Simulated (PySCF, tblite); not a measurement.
# C2H8B2S2: geometry, infrared bands and NMR shifts

What infrared bands and NMR shifts should C2H8B2S2 (`CSBBSC`) show?

The runs use tblite 0.8.0 and PySCF 2.14.0, with density-fitted response routines of our own; the level of theory stands in each step. All values are computed, except where a source is named. Atoms are numbered from 0 throughout.

## (1) The molecule as given

14 atoms, charge 0, multiplicity 1; geometry from: force field or distance geometry start.

Bonds of the start (Å): C0–S1 1.80, S1–B2 1.88, B2–B3 1.66, B3–S4 1.89, S4–C5 1.81, C0–H6 1.11, C0–H7 1.10, C0–H8 1.11, B2–H9 1.18, B3–H10 1.17, C5–H11 1.11, C5–H12 1.12, C5–H13 1.12.

## (2) Geometry optimisation with GFN2-xTB

The job: settings as JSON, then the geometry in Å.

```
{"job": {"kind": "relax", "xc": "GFN2-xTB", "basis": "xTB"}, "charge": 0, "multiplicity": 1}
C     -2.658300     0.024300     0.143400
S     -1.343000    -1.006600     0.818500
B     -0.357500    -1.080800    -0.786200
B      0.792100     0.067300    -1.142400
S      1.137900     1.480600     0.066000
C      2.408800     0.572100     0.982900
H     -2.255600     1.002700    -0.204400
H     -3.159300    -0.488300    -0.696400
H     -3.413000     0.216300     0.938600
H     -0.581100    -1.947500    -1.556300
H      1.396400    -0.016600    -2.146000
H      1.973100    -0.340000     1.450700
H      2.804500     1.227900     1.799600
H      3.254300     0.288100     0.309800
```

The run is started by

```sh
$ OMP_NUM_THREADS=1 python probes_run.py task.json out
```

This one command runs all jobs of the session in turn.

The log of the run:

```text
step      E/eV     max force
  0    -469.61442    1.263
  1    -469.69555    0.452
  2    -469.72228    0.354
  3    -469.73231    0.311
  4    -469.76486    0.373
  5    -469.77941    0.422
  6    -469.79521    0.398
  7    -469.80893    0.444
  8    -469.83383    0.495
  9    -469.86482    0.831
 10    -469.90471    0.997
 11    -469.98030    0.923
 12    -470.04382    0.674
 13    -470.12079    0.855
 14    -470.19397    0.842
 15    -470.26551    0.834
 16    -470.32607    0.780
 17    -470.39371    1.058
 18    -470.43478    1.311
 19    -470.51547    0.939
 20    -470.59257    0.640
 21    -470.66978    0.862
 22    -470.71506    0.582
 23    -470.75300    0.622
 24    -470.78780    0.661
 25    -470.82720    0.502
 26    -470.85487    0.423
 27    -470.86845    0.411
 28    -470.88731    0.366
 29    -470.90292    0.351
 30    -470.91617    0.309
 31    -470.92535    0.280
 32    -470.93205    0.265
 33    -470.94021    0.351
 34    -470.95376    0.411
 35    -470.97258    0.404
 36    -470.99624    0.504
 37    -471.02499    0.520
 38    -471.06818    0.720
 39    -471.12434    0.709
 40    -471.17933    0.763
 41    -471.21604    0.778
 42    -471.27309    0.622
 43    -471.31087    0.552
 44    -471.35146    0.798
 45    -471.38044    0.578
 46    -471.40974    0.368
 47    -471.45495    0.472
 48    -471.46931    0.383
 49    -471.48243    0.243
 50    -471.49098    0.204
 51    -471.50004    0.210
 52    -471.50803    0.182
 53    -471.51293    0.147
 54    -471.51829    0.166
 55    -471.52338    0.165
 56    -471.52819    0.173
 57    -471.53281    0.204
 58    -471.53731    0.159
 59    -471.54372    0.156
 60    -471.54729    0.212
 61    -471.54982    0.126
 62    -471.55145    0.107
 63    -471.55322    0.074
 64    -471.55452    0.076
 65    -471.55526    0.074
 66    -471.55581    0.057
 67    -471.55646    0.058
 68    -471.55723    0.066
 69    -471.55805    0.081
 70    -471.55887    0.088
 71    -471.55988    0.089
 72    -471.56113    0.084
 73    -471.56279    0.100
 74    -471.56485    0.113
 75    -471.56776    0.138
 76    -471.57135    0.160
 77    -471.57517    0.221
 78    -471.57730    0.179
 79    -471.57948    0.085
 80    -471.58029    0.071
 81    -471.58083    0.055
 82    -471.58123    0.045
 83    -471.58150    0.044
 84    -471.58176    0.044
 85    -471.58202    0.037
 86    -471.58226    0.036
 87    -471.58252    0.038
 88    -471.58290    0.047
 89    -471.58342    0.060
 90    -471.58403    0.069
 91    -471.58461    0.070
 92    -471.58511    0.059
 93    -471.58551    0.038
 94    -471.58573    0.028
 95    -471.58581    0.021
 96    -471.58585    0.017
 97    -471.58588    0.011
 98    -471.58591    0.011
 99    -471.58593    0.014
100    -471.58596    0.016
101    -471.58599    0.015
102    -471.58603    0.011
103    -471.58606    0.010
104    -471.58607    0.008
```

Step by step: (not every step is listed)

```tsv
step	energy from step 0 (eV)	largest force (eV/Å)
0	0.0000	1.2632
1	-0.0811	0.4518
2	-0.1079	0.3538
3	-0.1179	0.3105
4	-0.1504	0.3732
5	-0.1650	0.4217
6	-0.1808	0.3985
7	-0.1945	0.4439
8	-0.2194	0.4946
17	-0.7793	1.0576
26	-1.2405	0.4230
35	-1.3582	0.4036
44	-1.7370	0.7981
53	-1.8985	0.1472
62	-1.9370	0.1073
71	-1.9455	0.0888
80	-1.9659	0.0714
89	-1.9690	0.0597
98	-1.9715	0.0115
99	-1.9715	0.0139
100	-1.9715	0.0164
101	-1.9716	0.0151
102	-1.9716	0.0110
103	-1.9716	0.0105
104	-1.9717	0.0083
```

Distances of close pairs at the start and the end, largest changes first:

```tsv
bond	before (Å)	after (Å)	change (Å)
B3–S4	1.891	1.765	-0.126
S1–B2	1.885	1.758	-0.126
C5–H12	1.120	1.085	-0.034
C5–H13	1.117	1.084	-0.034
C0–S1	1.802	1.834	+0.032
C0–H6	1.114	1.084	-0.030
C5–H11	1.114	1.086	-0.028
C0–H8	1.113	1.086	-0.027
```

The next job starts from the end point, and lists it.

## (3) Harmonic vibrations with GFN2-xTB

The job: settings as JSON, then the geometry in Å.

```
{"job": {"kind": "ir", "xc": "GFN2-xTB", "basis": "xTB"}, "charge": 0, "multiplicity": 1}
C     -2.550931     0.332991    -0.116517
S     -2.367576    -1.393330    -0.707562
B     -0.636836    -1.692635    -0.786835
B      0.552317    -0.587729    -0.494682
S      1.219851    -0.317772     1.116661
C      2.547554     0.926176     0.890073
H     -1.590061     0.834117    -0.125834
H     -3.251161     0.837360    -0.774763
H     -2.952832     0.305106     0.891548
H     -0.407526    -2.790498    -1.141157
H      1.028047     0.062277    -1.353681
H      3.493776     0.456353     1.140575
H      2.355034     1.746667     1.574208
H      2.559664     1.280444    -0.134201
```

The log of the run:

```text
mode    cm-1     km/mol
  1     -96.7      0.14
  2     -60.4      0.71
  3      43.4      3.80
  4      64.9      0.48
  5      91.0      1.58
  6     198.4      0.10
  7     239.4      2.35
  8     275.9      1.45
  9     383.4      0.26
 10     605.1     23.07
 11     662.7     56.66
 12     700.2      8.00
 13     711.5     15.43
 14     736.7     25.62
 15     806.6     17.36
 16     897.5     14.23
 17     941.0     17.26
 18     941.9      4.05
 19     945.5     12.10
 20     954.3      2.44
 21    1022.9     83.53
 22    1067.2      3.19
 23    1314.7      1.70
 24    1318.0      1.83
 25    1442.7      3.52
 26    1443.6      6.58
 27    1457.3      4.83
 28    1458.6      4.85
 29    2567.2    101.47
 30    2596.6     95.25
 31    3040.1      5.03
 32    3042.1      2.08
 33    3046.4      5.53
 34    3048.3      5.69
 35    3059.3      6.68
 36    3060.5      3.50
```

The strongest bands and the atoms that carry them (share of the mass-weighted mode):

```tsv
cm⁻¹	km/mol	atoms
605	23.1	H9 25 %, B3 21 %, H10 21 %, B2 17 %
663	56.7	H10 30 %, H9 26 %, B3 21 %, B2 15 %
737	25.6	B3 26 %, B2 23 %, H9 13 %, H10 12 %
807	17.4	B3 29 %, B2 24 %, S1 14 %, S4 11 %
941	17.3	H6 26 %, H12 18 %, H8 17 %, H11 12 %
1023	83.5	H10 49 %, H9 21 %, B3 12 %
2567	101.5	H10 92 %
2597	95.2	H9 92 %
```

## (4) Nuclear shieldings: PBE0/pcSseg-1

The job, as its differences from that of step 3:

```diff
@@ -1,2 +1,2 @@
-{"job": {"kind": "ir", "xc": "GFN2-xTB", "basis": "xTB"}, "charge": 0, "multiplicity": 1}
+{"job": {"kind": "nmr", "xc": "PBE0", "basis": "pcSseg-1"}, "charge": 0, "multiplicity": 1}
 C     -2.550931     0.332991    -0.116517
```

Level: GIAO PBE0/pcSseg-1 NMR shielding, non-relativistic, gas phase.

The log of the run:

```text
coarse grid: 12552 points
cycle   1  E = -926.5744141946  dE =  3.964e-01  |g| = 2.616e-01  |ddm| = 3.355e+00
cycle   2  E = -926.5817533786  dE = -7.339e-03  |g| = 2.215e-01  |ddm| = 6.340e-01
cycle   3  E = -926.5962080589  dE = -1.445e-02  |g| = 6.010e-02  |ddm| = 3.074e-01
cycle   4  E = -926.5972531521  dE = -1.045e-03  |g| = 2.092e-02  |ddm| = 1.030e-01
cycle   5  E = -926.5973667113  dE = -1.136e-04  |g| = 4.350e-03  |ddm| = 2.528e-02
cycle   6  E = -926.5973714133  dE = -4.702e-06  |g| = 1.914e-03  |ddm| = 7.099e-03
final grid: 111304 points
cycle   7  E = -926.6343635484  dE = -2.365e-05  |g| = 1.097e-02  |ddm| = 2.847e-02
cycle   8  E = -926.6343417228  dE =  2.183e-05  |g| = 1.419e-02  |ddm| = 2.161e-02
cycle   9  E = -926.6343938626  dE = -5.214e-05  |g| = 7.098e-04  |ddm| = 1.397e-02
cycle  10  E = -926.6343940136  dE = -1.510e-07  |g| = 2.633e-04  |ddm| = 1.323e-03
cycle  11  E = -926.6343940333  dE = -1.967e-08  |g| = 6.095e-05  |ddm| = 3.397e-04
cycle  12  E = -926.6343940344  dE = -1.143e-09  |g| = 2.012e-05  |ddm| = 1.130e-04
cycle  13  E = -926.6343940345  dE = -1.319e-10  |g| = 5.163e-06  |ddm| = 3.138e-05
converged SCF energy = -926.6343940345

GIAO shielding tensors (ppm)
atom      isotropic    diamagn.    paramagn.     s11        s22        s33       span
  0 C      159.793     252.392     -92.598    142.310    151.843    185.227     42.917
  1 S      370.067    1057.077    -687.010     66.253    468.390    575.558    509.306
  2 B       24.905     193.689    -168.783    -55.990      6.994    123.711    179.701
  3 B       20.162     198.143    -177.981    -57.087     -0.170    117.744    174.831
  4 S      380.841    1059.561    -678.720     82.656    473.416    586.451    503.795
  5 C      153.486     251.394     -97.908    122.612    147.680    190.165     67.553
  6 H       29.424      33.254      -3.830     24.044     28.997     35.230     11.187
  7 H       29.303      29.592      -0.289     24.740     27.081     36.088     11.347
  8 H       29.166      30.555      -1.388     25.559     26.555     35.386      9.827
  9 H       23.796      28.495      -4.699     18.281     26.154     26.954      8.672
 10 H       23.296      31.527      -8.231     15.515     26.668     27.704     12.189
 11 H       28.826      28.553       0.273     24.157     26.582     35.740     11.584
 12 H       28.913      29.824      -0.911     24.355     26.768     35.615     11.260
 13 H       29.267      30.669      -1.402     25.701     27.657     34.445      8.744
```

It took 33 s on 1 thread of Arm Neoverse N1, shared host; peak memory 0.72 GiB.

The references, computed at this level on geometries of the same kind, shield at (ppm): 1H TMS 31.72, 13C TMS 186.9, 11B BF3·OEt2 100.1, 33S CS2 504. Their shielding less the atom's gives the shift. The references are single molecules in the gas phase. Atoms listed in one row are averaged.

```tsv
atoms	environment	σ (ppm)	δ (ppm)	δ scaled to CDCl3
C0, C5	methyl carbon bonded to S	156.6	30.3	23.2
H9, H10	hydrogen on a boron bonded to B, S	23.55	8.17	–
H6, H7, H8, H11, H12, H13	hydrogen on a methyl carbon bonded to S	29.15	2.57	2.53
S1, S4	sulfur bonded to C, B	375	128	–
B2, B3	boron bonded to B, S, H	22.5	77.5	–
```

The scaled column applies a straight-line fit of computed shieldings to shifts measured in CDCl3, with any fitted terms for Cl, Br or S neighbours (root-mean-square error 0.16 ppm for H, 1.9 ppm for C).

Charges from the same density, by scheme (e):

```tsv
atoms	Mulliken	IAO	Hirshfeld	ESP fit
C0, C5	-0.38	-0.50	-0.11	-0.20
S1, S4	-0.12	0.18	0.01	-0.16
B2, B3	-0.04	-0.21	0.01	0.06
```

Mayer bond orders: C0–S1 0.99, S1–B2 1.36, B2–B3 1.02, B3–S4 1.34, S4–C5 0.98.

## (5) What came out

```
                                                                    quantity                  value
                                   strongest single infrared mode (GFN2-xTB)  2567 cm⁻¹, 101 km/mol
                                                zero-point energy (GFN2-xTB)          63.2 kcal/mol
     13C shifts against TMS (PBE0/pcSseg-1, means over atoms taken as alike)               30.3 ppm
      1H shifts against TMS (PBE0/pcSseg-1, means over atoms taken as alike)         8.17, 2.57 ppm
     33S shifts against CS2 (PBE0/pcSseg-1, means over atoms taken as alike)                128 ppm
11B shifts against BF3·OEt2 (PBE0/pcSseg-1, means over atoms taken as alike)               77.5 ppm
```

Relaxing lowered the energy by 1.972 eV in 104 steps; the close pair that moved most is B3–S4, from 1.891 to 1.765 Å. The lowest mode is imaginary (97i cm⁻¹), so the xTB geometry is not a minimum. The strongest single mode, at 2567 cm⁻¹, moves mainly H10. GFN2-xTB is a fitted tight-binding method: band positions and strengths are rough. Its intensities can rank the bands wrongly. At PBE0/pcSseg-1: The largest span, 507 ppm, is at S1, S4, where the paramagnetic term is -683 ppm.
